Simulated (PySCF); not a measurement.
# C3H6B2O: core binding energies at several levels of theory, part 3 of 4

PySCF 2.14.0. Atoms count from 0. The steps go on from the part before.

**8. Core-electron binding energies: SCAN, X2C**

The job: settings as JSON, then the geometry in Å.

```
{"job": {"kind": "xps", "basis": "pcX-1"}, "charge": 0, "multiplicity": 1}
B      3.108940     0.469836     0.597054
O      2.095686    -0.047141    -0.094645
B      1.055899    -0.564348    -0.766958
C     -0.370571    -0.321493    -0.292220
C     -1.527260    -0.150445     0.057082
C     -2.899806     0.060066     0.473283
H      3.511163     1.574165     0.306272
H      3.593967    -0.185616     1.492289
H      1.293532    -1.222559    -1.753941
H     -3.487240    -0.866953     0.382956
H     -3.380268     0.822083    -0.160846
H     -2.955703     0.404845     1.517414
```

With the program's defaults for keys left out, this is: delta-SCF UKS SCAN, pcX-1 on the ionised atom, pcseg-1 elsewhere, spin-free X2C.

What it wrote:

```text
ground state, core basis on atom 0 (B), 124 functions
  cycle   1  E = -242.70474250  |g| = 6.53e-01
  cycle   2  E = -242.42399577  |g| = 1.32e+00
  cycle   3  E = -242.77718026  |g| = 2.90e-01
  cycle   4  E = -242.79793335  |g| = 9.69e-02
  cycle   5  E = -242.79931205  |g| = 6.88e-02
  cycle   6  E = -242.80053525  |g| = 7.58e-03
  cycle   7  E = -242.80055273  |g| = 3.02e-03
  cycle   8  E = -242.80055339  |g| = 7.92e-04
  cycle   9  E = -242.80055304  |g| = 1.34e-04
  E(ground) = -242.81242998 Eh
hole in B 1s of atom 0
  cycle   1  E = -235.16129736  |g| = 1.15e+00
  cycle   2  E = -233.33976629  |g| = 1.78e+00
  cycle   3  E = -235.21703999  |g| = 7.28e-01
  cycle   4  E = -235.48941418  |g| = 3.74e-01
  cycle   5  E = -235.50397496  |g| = 3.38e-01
  cycle   6  E = -235.51172437  |g| = 2.36e-01
  cycle   7  E = -235.55912614  |g| = 5.09e-02
  cycle   8  E = -235.55630772  |g| = 7.85e-02
  cycle   9  E = -235.56068339  |g| = 3.12e-02
  cycle  10  E = -235.56119114  |g| = 2.15e-02
  cycle  11  E = -235.56144345  |g| = 1.42e-02
  cycle  12  E = -235.56162906  |g| = 4.92e-03
  cycle  13  E = -235.56165860  |g| = 1.38e-03
  cycle  14  E = -235.56166125  |g| = 4.59e-04
  E(ion) = -235.57375485 Eh   <S^2> = 0.9186   hole on atom = 1.000   binding energy = 196.974 eV
ground state, core basis on atom 1 (O), 124 functions
  cycle   1  E = -242.80447227  |g| = 3.62e-02
  cycle   2  E = -242.80385949  |g| = 6.59e-02
  cycle   3  E = -242.80461879  |g| = 8.51e-03
  cycle   4  E = -242.80459980  |g| = 1.15e-02
  cycle   5  E = -242.80463553  |g| = 7.41e-04
  cycle   6  E = -242.80463540  |g| = 8.23e-05
  E(ground) = -242.81193453 Eh
hole in O 1s of atom 1
  cycle   1  E = -222.16631395  |g| = 2.23e+00
  cycle   2  E = -221.34348219  |g| = 2.29e+00
  cycle   3  E = -222.64150870  |g| = 7.80e-01
  cycle   4  E = -222.68197034  |g| = 6.96e-01
  cycle   5  E = -222.97651460  |g| = 1.40e-01
  cycle   6  E = -222.98545001  |g| = 6.06e-02
  cycle   7  E = -222.98768432  |g| = 9.88e-03
  cycle   8  E = -222.98773569  |g| = 3.00e-03
  cycle   9  E = -222.98774085  |g| = 1.18e-03
  cycle  10  E = -222.98774099  |g| = 4.37e-04
  E(ion) = -222.99646762 Eh   <S^2> = 0.7609   hole on atom = 1.000   binding energy = 539.206 eV
ground state, core basis on atom 2 (B), 124 functions
  cycle   1  E = -242.79971537  |g| = 4.60e-02
  cycle   2  E = -242.79872962  |g| = 8.36e-02
  cycle   3  E = -242.80003911  |g| = 8.53e-03
  cycle   4  E = -242.80005001  |g| = 3.74e-03
  cycle   5  E = -242.80005395  |g| = 1.95e-03
  cycle   6  E = -242.80005414  |g| = 4.95e-04
  E(ground) = -242.81192459 Eh
hole in B 1s of atom 2
  cycle   1  E = -235.15233479  |g| = 1.17e+00
  cycle   2  E = -233.49929311  |g| = 1.92e+00
  cycle   3  E = -235.33258656  |g| = 6.19e-01
  cycle   4  E = -235.44312703  |g| = 4.48e-01
  cycle   5  E = -235.50809888  |g| = 2.86e-01
  cycle   6  E = -235.56157017  |g| = 8.18e-02
  cycle   7  E = -235.56476042  |g| = 2.79e-02
  cycle   8  E = -235.56521572  |g| = 8.31e-03
  cycle   9  E = -235.56526572  |g| = 8.87e-03
  cycle  10  E = -235.56533639  |g| = 2.59e-03
  cycle  11  E = -235.56534790  |g| = 1.24e-03
  cycle  12  E = -235.56534910  |g| = 4.87e-04
  E(ion) = -235.57788069 Eh   <S^2> = 0.8269   hole on atom = 1.000   binding energy = 196.848 eV
ground state, core basis on atom 3 (C), 124 functions
  cycle   1  E = -242.80296185  |g| = 3.65e-02
  cycle   2  E = -242.80136945  |g| = 8.52e-02
  cycle   3  E = -242.80317819  |g| = 1.52e-02
  cycle   4  E = -242.80323943  |g| = 5.18e-03
  cycle   5  E = -242.80324493  |g| = 2.68e-03
  cycle   6  E = -242.80324557  |g| = 2.64e-04
  E(ground) = -242.81455558 Eh
hole in C 1s of atom 3
  cycle   1  E = -231.57998699  |g| = 1.51e+00
  cycle   2  E = -229.98894265  |g| = 2.12e+00
  cycle   3  E = -232.00072177  |g| = 5.07e-01
  cycle   4  E = -232.10577079  |g| = 3.24e-01
  cycle   5  E = -232.14356744  |g| = 1.57e-01
  cycle   6  E = -232.15285608  |g| = 4.14e-02
  cycle   7  E = -232.15374237  |g| = 2.12e-02
  cycle   8  E = -232.15402949  |g| = 1.11e-02
  cycle   9  E = -232.15422882  |g| = 5.06e-03
  cycle  10  E = -232.15432214  |g| = 2.50e-03
  cycle  11  E = -232.15432989  |g| = 6.98e-04
  cycle  12  E = -232.15433031  |g| = 4.05e-04
  E(ion) = -232.16426262 Eh   <S^2> = 0.8315   hole on atom = 1.000   binding energy = 289.809 eV
ground state, core basis on atom 4 (C), 124 functions
  cycle   1  E = -242.80163641  |g| = 6.66e-02
  cycle   2  E = -242.79324756  |g| = 1.89e-01
  cycle   3  E = -242.80264003  |g| = 1.30e-02
  cycle   4  E = -242.80268499  |g| = 5.99e-03
  cycle   5  E = -242.80269072  |g| = 2.88e-03
  cycle   6  E = -242.80268930  |g| = 3.67e-04
  E(ground) = -242.81389502 Eh
hole in C 1s of atom 4
  cycle   1  E = -231.54366939  |g| = 1.51e+00
  cycle   2  E = -229.22610509  |g| = 2.27e+00
  cycle   3  E = -231.91100210  |g| = 5.66e-01
  cycle   4  E = -232.02221035  |g| = 4.67e-01
  cycle   5  E = -232.09597516  |g| = 2.51e-01
  cycle   6  E = -232.12190062  |g| = 3.56e-02
  cycle   7  E = -232.12210571  |g| = 3.94e-02
  cycle   8  E = -232.12299347  |g| = 1.07e-02
  cycle   9  E = -232.12319743  |g| = 7.14e-03
  cycle  10  E = -232.12335729  |g| = 3.81e-03
  cycle  11  E = -232.12339143  |g| = 1.68e-03
  cycle  12  E = -232.12339495  |g| = 7.22e-04
  cycle  13  E = -232.12339482  |g| = 3.50e-04
  E(ion) = -232.13363731 Eh   <S^2> = 0.8635   hole on atom = 1.000   binding energy = 290.625 eV
ground state, core basis on atom 5 (C), 124 functions
  cycle   1  E = -242.80114876  |g| = 4.48e-02
  cycle   2  E = -242.79935717  |g| = 9.19e-02
  cycle   3  E = -242.80143039  |g| = 2.65e-02
  cycle   4  E = -242.80161524  |g| = 3.44e-03
  cycle   5  E = -242.80161946  |g| = 8.82e-04
  cycle   6  E = -242.80161961  |g| = 2.45e-04
  E(ground) = -242.81210354 Eh
hole in C 1s of atom 5
  cycle   1  E = -231.52487913  |g| = 1.50e+00
  cycle   2  E = -229.63302452  |g| = 2.18e+00
  cycle   3  E = -231.52099555  |g| = 9.22e-01
  cycle   4  E = -231.89580910  |g| = 5.84e-01
  cycle   5  E = -232.06775719  |g| = 1.18e-01
  cycle   6  E = -232.07185563  |g| = 9.67e-02
  cycle   7  E = -232.07622027  |g| = 2.89e-02
  cycle   8  E = -232.07655337  |g| = 8.26e-03
  cycle   9  E = -232.07660649  |g| = 2.73e-03
  cycle  10  E = -232.07662421  |g| = 1.79e-03
  cycle  11  E = -232.07663774  |g| = 1.26e-03
  cycle  12  E = -232.07664503  |g| = 7.72e-04
  cycle  13  E = -232.07664832  |g| = 5.15e-04
  cycle  14  E = -232.07665060  |g| = 2.09e-04
  E(ion) = -232.08656370 Eh   <S^2> = 0.7705   hole on atom = 1.000   binding energy = 291.857 eV
```

Wall time 21 s (1 thread of Arm Neoverse V2, shared host); peak memory 0.54 GiB.

Binding energies by hole, beside the orbital energy of the ground state; the difference holds orbital relaxation and, for a density functional, its self-interaction error:

| hole | stands for | environment | ΔSCF (eV) | −ε (eV) | ⟨S²⟩ |
| --- | --- | --- | --- | --- | --- |
| B1s on B0 | B0 | boron bonded to O, 2 H | 196.97 (doubtful) | 180.9 | 0.919 |
| O1s on O1 | O1 | oxygen bonded to 2 B | 539.21 | 517.5 | 0.761 |
| B1s on B2 | B2 | boron bonded to C, O, H | 196.85 | 181.2 | 0.827 |
| C1s on C3 | C3 | alkyne carbon | 289.81 | 273.0 | 0.831 |
| C1s on C4 | C4 | alkyne carbon | 290.62 (doubtful) | 274.0 | 0.863 |
| C1s on C5 | C5 | propargylic methyl carbon | 291.86 | 274.5 | 0.771 |

Doubtful: the ion did not converge, its hole moved, or its ⟨S²⟩ is well above 0.75.

**9. Core-electron binding energies: SCAN, X2C**

The job, as its differences from that of step 8:

```diff
@@ -1,2 +1,2 @@
-{"job": {"kind": "xps", "basis": "pcX-1"}, "charge": 0, "multiplicity": 1}
+{"job": {"kind": "xps", "basis": "def2-TZVP"}, "charge": 0, "multiplicity": 1}
 B      3.108940     0.469836     0.597054
```

Level: delta-SCF UKS SCAN, def2-TZVP on the ionised atom, pcseg-1 elsewhere, spin-free X2C.

What it wrote:

```text
ground state, core basis on atom 0 (B), 131 functions
  cycle   1  E = -242.71612304  |g| = 6.66e-01
  cycle   2  E = -242.41787982  |g| = 1.36e+00
  cycle   3  E = -242.79062047  |g| = 2.95e-01
  cycle   4  E = -242.81190756  |g| = 9.99e-02
  cycle   5  E = -242.81328382  |g| = 7.33e-02
  cycle   6  E = -242.81467682  |g| = 7.97e-03
  cycle   7  E = -242.81469275  |g| = 3.14e-03
  cycle   8  E = -242.81469442  |g| = 8.46e-04
  cycle   9  E = -242.81469581  |g| = 1.41e-04
  E(ground) = -242.82629259 Eh
hole in B 1s of atom 0
  cycle   1  E = -235.17338226  |g| = 1.13e+00
  cycle   2  E = -233.40690384  |g| = 1.64e+00
  cycle   3  E = -235.13265041  |g| = 8.08e-01
  cycle   4  E = -235.48429670  |g| = 3.69e-01
  cycle   5  E = -235.50783648  |g| = 3.35e-01
  cycle   6  E = -235.55566049  |g| = 9.64e-02
  cycle   7  E = -235.56079353  |g| = 4.49e-02
  cycle   8  E = -235.56170112  |g| = 2.31e-02
  cycle   9  E = -235.56211742  |g| = 9.10e-03
  cycle  10  E = -235.56188350  |g| = 2.31e-02
  cycle  11  E = -235.56229478  |g| = 1.06e-02
  cycle  12  E = -235.56231699  |g| = 1.22e-02
  cycle  13  E = -235.56245679  |g| = 1.88e-03
  cycle  14  E = -235.56246008  |g| = 9.62e-04
  cycle  15  E = -235.56246266  |g| = 2.92e-04
  E(ion) = -235.57486701 Eh   <S^2> = 0.9048   hole on atom = 1.000   binding energy = 197.321 eV
ground state, core basis on atom 1 (O), 131 functions
  cycle   1  E = -242.84571769  |g| = 7.75e-02
  cycle   2  E = -242.84120359  |g| = 1.74e-01
  cycle   3  E = -242.84670294  |g| = 1.33e-02
  cycle   4  E = -242.84674210  |g| = 6.15e-03
  cycle   5  E = -242.84675135  |g| = 1.17e-03
  cycle   6  E = -242.84675329  |g| = 1.63e-04
  E(ground) = -242.85430072 Eh
hole in O 1s of atom 1
  cycle   1  E = -222.20707429  |g| = 2.15e+00
  cycle   2  E = -221.41997800  |g| = 2.09e+00
  cycle   3  E = -222.62576159  |g| = 8.26e-01
  cycle   4  E = -222.74011560  |g| = 6.69e-01
  cycle   5  E = -222.99913815  |g| = 1.53e-01
  cycle   6  E = -223.01049154  |g| = 5.79e-02
  cycle   7  E = -223.01250769  |g| = 1.01e-02
  cycle   8  E = -223.01256356  |g| = 3.24e-03
  cycle   9  E = -223.01256876  |g| = 1.15e-03
  cycle  10  E = -223.01256994  |g| = 4.60e-04
  E(ion) = -223.02179770 Eh   <S^2> = 0.7608   hole on atom = 1.000   binding energy = 539.670 eV
ground state, core basis on atom 2 (B), 131 functions
  cycle   1  E = -242.81307790  |g| = 1.17e-01
  cycle   2  E = -242.80544211  |g| = 2.31e-01
  cycle   3  E = -242.81549029  |g| = 1.15e-02
  cycle   4  E = -242.81552277  |g| = 3.27e-03
  cycle   5  E = -242.81552510  |g| = 1.54e-03
  cycle   6  E = -242.81552612  |g| = 1.00e-03
  cycle   7  E = -242.81552650  |g| = 1.88e-04
  E(ground) = -242.82715039 Eh
hole in B 1s of atom 2
  cycle   1  E = -235.16601432  |g| = 1.15e+00
  cycle   2  E = -233.54492499  |g| = 1.82e+00
  cycle   3  E = -235.28325791  |g| = 6.83e-01
  cycle   4  E = -235.45747241  |g| = 4.28e-01
  cycle   5  E = -235.51992920  |g| = 2.71e-01
  cycle   6  E = -235.56418110  |g| = 9.41e-02
  cycle   7  E = -235.56869433  |g| = 2.16e-02
  cycle   8  E = -235.56899758  |g| = 8.20e-03
  cycle   9  E = -235.56906906  |g| = 7.62e-03
  cycle  10  E = -235.56913476  |g| = 3.04e-03
  cycle  11  E = -235.56915246  |g| = 1.52e-03
  cycle  12  E = -235.56915609  |g| = 6.18e-04
  cycle  13  E = -235.56915669  |g| = 2.19e-04
  E(ion) = -235.58207093 Eh   <S^2> = 0.8168   hole on atom = 1.000   binding energy = 197.149 eV
ground state, core basis on atom 3 (C), 131 functions
  cycle   1  E = -242.82297135  |g| = 2.56e-02
  cycle   2  E = -242.82203424  |g| = 6.52e-02
  cycle   3  E = -242.82310028  |g| = 7.80e-03
  cycle   4  E = -242.82311187  |g| = 5.29e-03
  cycle   5  E = -242.82311658  |g| = 5.02e-04
  cycle   6  E = -242.82311667  |g| = 1.71e-04
  E(ground) = -242.83502150 Eh
hole in C 1s of atom 3
  cycle   1  E = -231.59979891  |g| = 1.47e+00
  cycle   2  E = -229.96991444  |g| = 1.99e+00
  cycle   3  E = -231.96892536  |g| = 5.58e-01
  cycle   4  E = -232.12371630  |g| = 2.84e-01
  cycle   5  E = -232.15000970  |g| = 1.55e-01
  cycle   6  E = -232.15902363  |g| = 4.20e-02
  cycle   7  E = -232.15993587  |g| = 1.98e-02
  cycle   8  E = -232.16019565  |g| = 1.12e-02
  cycle   9  E = -232.16040920  |g| = 5.68e-03
  cycle  10  E = -232.16053393  |g| = 2.93e-03
  cycle  11  E = -232.16054481  |g| = 1.14e-03
  cycle  12  E = -232.16054445  |g| = 5.97e-04
  cycle  13  E = -232.16054439  |g| = 1.35e-04
  E(ion) = -232.17069411 Eh   <S^2> = 0.8294   hole on atom = 1.000   binding energy = 290.191 eV
ground state, core basis on atom 4 (C), 131 functions
  cycle   1  E = -242.82320665  |g| = 3.55e-02
  cycle   2  E = -242.82105646  |g| = 9.63e-02
  cycle   3  E = -242.82349170  |g| = 1.05e-02
  cycle   4  E = -242.82352242  |g| = 2.98e-03
  cycle   5  E = -242.82352254  |g| = 1.75e-03
  cycle   6  E = -242.82352330  |g| = 2.33e-04
  E(ground) = -242.83536172 Eh
hole in C 1s of atom 4
  cycle   1  E = -231.56387622  |g| = 1.47e+00
  cycle   2  E = -229.24946859  |g| = 2.13e+00
  cycle   3  E = -231.85379839  |g| = 6.47e-01
  cycle   4  E = -232.07025342  |g| = 3.75e-01
  cycle   5  E = -232.10236930  |g| = 2.59e-01
  cycle   6  E = -232.12905682  |g| = 2.71e-02
  cycle   7  E = -232.12924972  |g| = 3.30e-02
  cycle   8  E = -232.12989543  |g| = 1.06e-02
  cycle   9  E = -232.13011693  |g| = 6.41e-03
  cycle  10  E = -232.13029397  |g| = 3.96e-03
  cycle  11  E = -232.13032322  |g| = 1.67e-03
  cycle  12  E = -232.13032698  |g| = 9.53e-04
  cycle  13  E = -232.13032904  |g| = 5.31e-04
  cycle  14  E = -232.13033005  |g| = 3.13e-04
  E(ion) = -232.14078742 Eh   <S^2> = 0.8590   hole on atom = 1.000   binding energy = 291.014 eV
ground state, core basis on atom 5 (C), 131 functions
  cycle   1  E = -242.81902179  |g| = 2.47e-02
  cycle   2  E = -242.81835019  |g| = 5.49e-02
  cycle   3  E = -242.81911968  |g| = 1.28e-02
  cycle   4  E = -242.81916382  |g| = 2.48e-03
  cycle   5  E = -242.81916619  |g| = 5.86e-04
  cycle   6  E = -242.81916518  |g| = 2.31e-04
  E(ground) = -242.83005670 Eh
hole in C 1s of atom 5
  cycle   1  E = -231.54181474  |g| = 1.46e+00
  cycle   2  E = -229.34471448  |g| = 2.17e+00
  cycle   3  E = -231.49588112  |g| = 9.31e-01
  cycle   4  E = -231.88100958  |g| = 6.17e-01
  cycle   5  E = -232.06971976  |g| = 1.35e-01
  cycle   6  E = -232.07502601  |g| = 1.11e-01
  cycle   7  E = -232.08085634  |g| = 3.01e-02
  cycle   8  E = -232.08122675  |g| = 9.51e-03
  cycle   9  E = -232.08129277  |g| = 3.04e-03
  cycle  10  E = -232.08130993  |g| = 1.99e-03
  cycle  11  E = -232.08132453  |g| = 1.42e-03
  cycle  12  E = -232.08133204  |g| = 9.42e-04
  cycle  13  E = -232.08133715  |g| = 5.85e-04
  cycle  14  E = -232.08133974  |g| = 2.21e-04
  E(ion) = -232.09127833 Eh   <S^2> = 0.7700   hole on atom = 1.000   binding energy = 292.217 eV
```

It took 24 s on 1 thread of Arm Neoverse V2, shared host; peak memory 0.54 GiB.

The holes in one table. −ε is the ground-state orbital energy:

| hole | stands for | environment | ΔSCF (eV) | −ε (eV) | ⟨S²⟩ |
| --- | --- | --- | --- | --- | --- |
| B1s on B0 | B0 | boron bonded to O, 2 H | 197.32 (doubtful) | 181.0 | 0.905 |
| O1s on O1 | O1 | oxygen bonded to 2 B | 539.67 | 517.6 | 0.761 |
| B1s on B2 | B2 | boron bonded to C, O, H | 197.15 | 181.2 | 0.817 |
| C1s on C3 | C3 | alkyne carbon | 290.19 | 273.0 | 0.829 |
| C1s on C4 | C4 | alkyne carbon | 291.01 (doubtful) | 274.0 | 0.859 |
| C1s on C5 | C5 | propargylic methyl carbon | 292.22 | 274.5 | 0.770 |

Doubtful: the ion did not converge, its hole moved, or its ⟨S²⟩ is well above 0.75.

(Continued in part 4 of 4.)
